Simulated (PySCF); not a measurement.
# C3H3O2Sm (Sm(mal)+): the cost of one run

Computed with PySCF 2.14.0. Level: PBE0, Sm lcecp-0-SVP with ECP52, O def2-SVP, C def2-SVP, H def2-SVP; scalar-relativistic core potentials, no spin–orbit coupling.

1 further run of the same task is left out (for a known fault of the program).

## 1. Where the work starts

9 atoms, charge 1, spin multiplicity 1.

Bond lengths: Sm1–O2 2.657 Å, Sm1–O3 2.657 Å, O2–C4 1.270 Å, O3–C5 1.270 Å, C4–C6 1.405 Å, C4–H7 1.107 Å, C5–C6 1.405 Å, C5–H8 1.107 Å, C6–H9 1.080 Å. Angles: O2–Sm1–O3 63.6°, Sm1–O2–C4 141.0°, Sm1–O3–C5 141.0°, O2–C4–C6 125.3°, O2–C4–H7 115.6°, C6–C4–H7 119.1°, O3–C5–C6 125.3°, O3–C5–H8 115.6°, C6–C5–H8 119.1°, C4–C6–C5 124.0°, C4–C6–H9 118.0°, C5–C6–H9 118.0°.

As a file:

| atom | x (Å) | y (Å) | z (Å) |
| --- | --- | --- | --- |
| Sm1 | 0.0000 | 0.0000 | 0.0000 |
| O2 | 1.4000 | 0.0000 | 2.2588 |
| O3 | -1.4000 | 0.0000 | 2.2588 |
| C4 | 1.2400 | 0.0000 | 3.5188 |
| C5 | -1.2400 | 0.0000 | 3.5188 |
| C6 | 0.0000 | 0.0000 | 4.1788 |
| H7 | 2.1700 | 0.0000 | 4.1188 |
| H8 | -2.1700 | 0.0000 | 4.1188 |
| H9 | 0.0000 | 0.0000 | 5.2588 |

Formal oxidation states: Sm +2. Ligands: mal is a β-dialdehyde anion (malondialdehyde). Each metal's 6 4f electrons lie in its core potential, so multiplicities, spins and levels count the valence alone.

## 2. SCF at the start, singlet

run.py (the lines that set the calculation)

```python
mol = gto.M(atom='''
Sm     0.00000     0.00000     0.00000
O      1.40000     0.00000     2.25880
O     -1.40000     0.00000     2.25880
C      1.24000     0.00000     3.51880
C     -1.24000     0.00000     3.51880
C      0.00000     0.00000     4.17880
H      2.17000     0.00000     4.11880
H     -2.17000     0.00000     4.11880
H      0.00000     0.00000     5.25880''',
    basis={'Sm': 'lcecp-0-SVP', 'O': 'def2-SVP', 'C': 'def2-SVP', 'H': 'def2-SVP'},
    ecp={'Sm': 'lcecp-0-SVP'},
    charge=1, spin=0)
mf = dft.RKS(mol, xc='PBE0')
mf.grids.atom_grid = (50, 194)  # f atoms: unpruned, at least (60, 302)
mf = mf.density_fit()  # fitting sets: Sm AutoAux, O def2-universal-JKFIT, C def2-universal-JKFIT, H def2-universal-JKFIT
mf.conv_tol = 1e-08; mf.max_cycle = 55
mf.kernel(dm0)  # dm0: free metal ions and neutral atoms
```

On the command line:

```bash
$ OMP_NUM_THREADS=2 python run.py
```

Q: Estimate wall time and peak memory on 2 threads of Arm Neoverse V1, shared host.

About 7.1 s, with a peak of 0.68 GiB.
